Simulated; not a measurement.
# SrSc3Zn: what a guessed cell relaxes into, part 2 of 2

Where does this trial cell of SrSc3Zn go when cell and atoms are let free?

DFT PBE, scalar-relativistic, plane waves, PAW. The steps go on from the part before.

## Step 4: Spin check on a coarse mesh

File input.yaml:

```yaml
crystal:
  lattice:
    - [5.2691624558, 0.0, 0.0]
    - [0.0, 5.2691624558, 0.0]
    - [0.0, 0.0, 5.2691624558]
  atoms:
    - { symbol: Sr, position: [0.5, 0.5, 0.5] }
    - { symbol: Sc, position: [0.5, 0.0, 0.0], spin: 1.0 }
    - { symbol: Sc, position: [0.0, 0.5, 0.0], spin: 1.0 }
    - { symbol: Sc, position: [0.0, 0.0, 0.5], spin: 1.0 }
    - { symbol: Zn, position: [0.0, 0.0, 0.0] }
basis:
  ecutwfc: 420
kpoints:
  mp_grid: { grid: [4, 4, 4] }
hamiltonian:
  xc: pbe
scf:
  occupations: { method: gaussian, width: 0.1 }
  lower_state_search: "off"
output:
  forces: true
  stress: true
  eigenvalues: true
  populations: true
magnetization:
  spin_polarized: true
```

Command:

```
> dft run input.yaml --threads 1 --pin off --max-ram 2560MiB --backend cpu --events-out ev --progress --plain --runs-dir out
```

What it wrote, shortened:

```text
[...]
SCF converged after 21 iterations
Magnetization: 0.0000 μB (27.5000 up, 27.5000 down)
Absolute magnetization: 0.0000 μB (∫|ρ↑−ρ↓|, with the PAW one-centre terms)
Spin contamination: 0.0000 ħ² per cell (⟨S²⟩ above its minimum at these occupations)
Per-site moments (μB) at R_I (Å): [(2.769730645902721e-6, 1.5369174577637685), (5.291847745076826e-6, 1.08676475650875), (5.2918477453209e-6, 1.08676475650875), (5.291847745319743e-6, 1.08676475650875), (6.143291111149267e-7, 1.08676475650875)]
Free energy (F): -13269.665760 eV
[...]
E sigma→0 (E₀):  -13269.643236 eV
Entropy (-TS):   -0.045049 eV (-9.010 meV/atom)
Fermi energy:    7.584853 eV
[...]
--- Forces (eV/Å), atoms counted from 1 ---
  atom   1  Sr     0.00000000     0.00000000     0.00000000
  atom   2  Sc     0.00000000    -0.00000000    -0.00000000
  atom   3  Sc     0.00000000     0.00000000    -0.00000000
  atom   4  Sc     0.00000000     0.00000000    -0.00000000
  atom   5  Zn    -0.00000000    -0.00000000     0.00000000
[...]
--- Stress (GPa, compression-positive) ---
        0.026889       0.000000       0.000000
        0.000000       0.026889       0.000000
        0.000000       0.000000       0.026889
  P = ⅓ Tr σ = 0.0269 GPa (0.269 kbar)
--- Band table (eV; the first three rows and the last of 20) ---
[...]
--- Löwdin populations: 5 sites ---
  site symbol       q [e]    m [muB]
     0     Sr      8.9987     0.0000
     1     Sc     11.0763     0.0000
     2     Sc     11.0763     0.0000
     3     Sc     11.0763     0.0000
     4     Zn     11.1695    -0.0000
  spilling = 0.029145 (of n_electrons = 55.000000)
```

Wall time 18 s (1 thread of Arm Neoverse V1, shared host); peak memory 0.44 GiB.

Site by site:

| atom | Löwdin electrons |
| --- | --- |
| Sr1 | 9.00 |
| Sc2 | 11.08 |
| Sc3 | 11.08 |
| Sc4 | 11.08 |
| Zn5 | 11.17 |

The Löwdin counts miss 1.60 of the 55 electrons, which the atomic orbitals do not span, so they are no charges.

The same cell is solved with trial moments on Sc. The largest site moment that stays is 0.00 μB and the cell's total 0.00 μB. The workflow keeps spin only above 0.25 μB on a site, so the next run goes without spin.

## Step 5: Final relaxation

The end of the coarse run is made exact in the group found at a tolerance of 0.06 Å and reduced to its primitive cell.

File input.yaml:

```yaml
crystal:
  lattice:
    - [5.2691624558, 0.0, 0.0]
    - [0.0, 5.2691624558, 0.0]
    - [0.0, 0.0, 5.2691624558]
  atoms:
    - { symbol: Sr, position: [0.5, 0.5, 0.5] }
    - { symbol: Sc, position: [0.5, 0.0, 0.0] }
    - { symbol: Sc, position: [0.0, 0.5, 0.0] }
    - { symbol: Sc, position: [0.0, 0.0, 0.5] }
    - { symbol: Zn, position: [0.0, 0.0, 0.0] }
basis:
  ecutwfc: 420
kpoints:
  mp_grid: { grid: [8, 8, 8] }
hamiltonian:
  xc: pbe
scf:
  occupations: { method: gaussian, width: 0.1 }
output:
  forces: true
  stress: true
  eigenvalues: true
relax:
  adjacent_minimum: "off"
  f_tol: 0.01
  max_steps: 80
  cell: { stress_tol: 0.05 }
```

Command:

```
> dft run input.yaml --threads 1 --pin off --max-ram 2560MiB --backend cpu --events-out ev --progress --plain --runs-dir out
```

What it wrote, shortened:

```text
Warning: RAYON_NUM_THREADS=1 ignored (pool sized by the plan → 1); use --threads N
[...]
Pseudopotentials: kind: paw
Pseudopotential: Sr, paw, valence charge 10, recommended cutoff 420 eV (normal), Sr.paw
Pseudopotential: Sc, paw, valence charge 11, recommended cutoff 420 eV (normal), Sc.paw
Pseudopotential: Zn, paw, valence charge 12, recommended cutoff 420 eV (normal), Zn.paw
Functional definition: PBE
[...]
Crystal: 5 atoms, lattice volume = 146.293 Å³
Basis set: ecut = 420 eV, 2897 PW (Γ), exchange–correlation on 72×72×72 points (8 copies of the dense FFT grid, shifted against one another)
Bands: 33, of which v1, the nominal top of the filled ones, is band 28 counted from 1 (27 counted from 0)
Symmetry: 48 space group operations
Space group: Pm-3m (ITA 221), of the structure as read, at distance tolerance 5.3e-5 Å
k-points: 35 of 512
[...]
  atom   3  Sc     0.00000000    -0.00000000    -0.00000000
  atom   4  Sc     0.00000000     0.00000000    -0.00000000
  atom   5  Zn    -0.00000000     0.00000000    -0.00000000
[...]
--- Stress (GPa, compression-positive) ---
        0.045749      -0.000000       0.000000
       -0.000000       0.045749       0.000000
        0.000000       0.000000       0.045749
  P = ⅓ Tr σ = 0.0457 GPa (0.457 kbar)
--- Band table (eV; the first three rows and the last of 35) ---
[...]
--- Relaxed structure (1 steps of the walk, 1 accepted, 1 SCFs on fresh bases) ---
  F+E_penalty+E_count = -13269.66915409 eV   max|allowed force component| = 3.392e-29 eV/Å   (the final SCF, on the basis selected at the relaxed cell)
  cell:  # Å, volume = 146.2934 Å³
    - [5.2691624558, 0.0, 0.0]
    - [0.0, 5.2691624558, 0.0]
    - [0.0, 0.0, 5.2691624558]
  atoms:
    - { symbol: Sr, position: [0.5, 0.5, 0.5] }
    - { symbol: Sc, position: [0.5, 0.0, 0.0] }
    - { symbol: Sc, position: [0.0, 0.5, 0.0] }
    - { symbol: Sc, position: [0.0, 0.0, 0.5] }
    - { symbol: Zn, position: [0.0, 0.0, 0.0] }
```

Run time: 26 s. Hardware: 1 thread of Arm Neoverse V1, shared host; peak memory 0.47 GiB.

The steps of the relaxation:

| step | energy from step 1 (eV/cell) | largest force component (eV/Å) | pressure (GPa) | volume (Å³) |
| --- | --- | --- | --- | --- |
| 1 | 0.0000 | 0.0000 | 0.05 | 146.29 |
| 2 | 0.0000 | 0.0000 | 0.05 | 146.29 |

Step 1 is the start. Step 2 repeats the geometry before it on a plane-wave basis chosen anew for that cell, so its energy need not be comparable with the rows above.

|  | before | after | change |
| --- | --- | --- | --- |
| a (Å) | 5.269 | 5.269 | 0.0 % |
| b (Å) | 5.269 | 5.269 | 0.0 % |
| c (Å) | 5.269 | 5.269 | 0.0 % |
| volume (Å³/atom) | 29.26 | 29.26 | 0.0 % |
| shortest distance (Å) | 2.635 | 2.635 | 0.0 % |
| space group (0.01 Å) | Pm-3m | Pm-3m | same |

The run keeps the 48 symmetry operations of the start, so it could not have lowered the symmetry.

## Step 6: A run with other settings

input.yaml, as its differences from that of step 5:

```diff
@@ -18,7 +18,7 @@
 scf:
-  occupations: { method: gaussian, width: 0.1 }
+  max_iter: 100
 output:
   forces: true
+  eigenvalues: true
   stress: true
-  eigenvalues: true
 relax:
```

Command:

```
> dft run input.yaml --threads 1 --pin off --max-ram 2560MiB --backend cpu --events-out ev --progress --plain --runs-dir out
```

What it wrote:

```text
Error: YAML parse error: `scf.occupations.method` is required: fixed only where the cell keeps a band gap throughout the run, explicit beside scf.occupations.values (under evaluate: without them), else a smearing such as fermi_dirac (scf.occupations.width is optional; its entry in the input reference gives the default)
```

Run time: 0.02 s. Hardware: 1 thread of Arm Neoverse V1, shared host; peak memory 0.022 GiB.

## Step 7: Reading the log

Nothing was computed: the input was turned down at the start. It says: «`scf.occupations.method` is required: fixed only where the cell keeps a band gap throughout the run, explicit beside scf.occupations.values (under evaluate: without them) ...»

In the input, scf.occupations.method is missing; scf.occupations.width is missing. A required setting is missing, and the program won't guess it.

What to do: set scf.occupations.method to gaussian and scf.occupations.width to 0.1.

## Step 8: Results

This closing draws on all 2 parts. Changes of volume or cell count from the first structure of part 1.

```
                              quantity                                                                      value
symmetry at the end (tolerance 0.05 Å)                                                space group Pm-3m (No. 221)
                     conventional cell  a = 5.269 Å, b = 5.269 Å, c = 5.269 Å, α = 90.00°, β = 90.00°, γ = 90.00°
                                volume                                                              29.26 Å³/atom
              energy over the elements                                                              +0.21 eV/atom
                       gap on the mesh                                                               none (metal)
```

The space group Pm-3m (No. 221) is kept, and the volume per atom grows by 64.8 % from the first guess. With a positive formation energy it can't be a ground state. No finished test with a distortion of lower symmetry is shown, so the end may be a saddle point. Other magnetic orders were not searched.
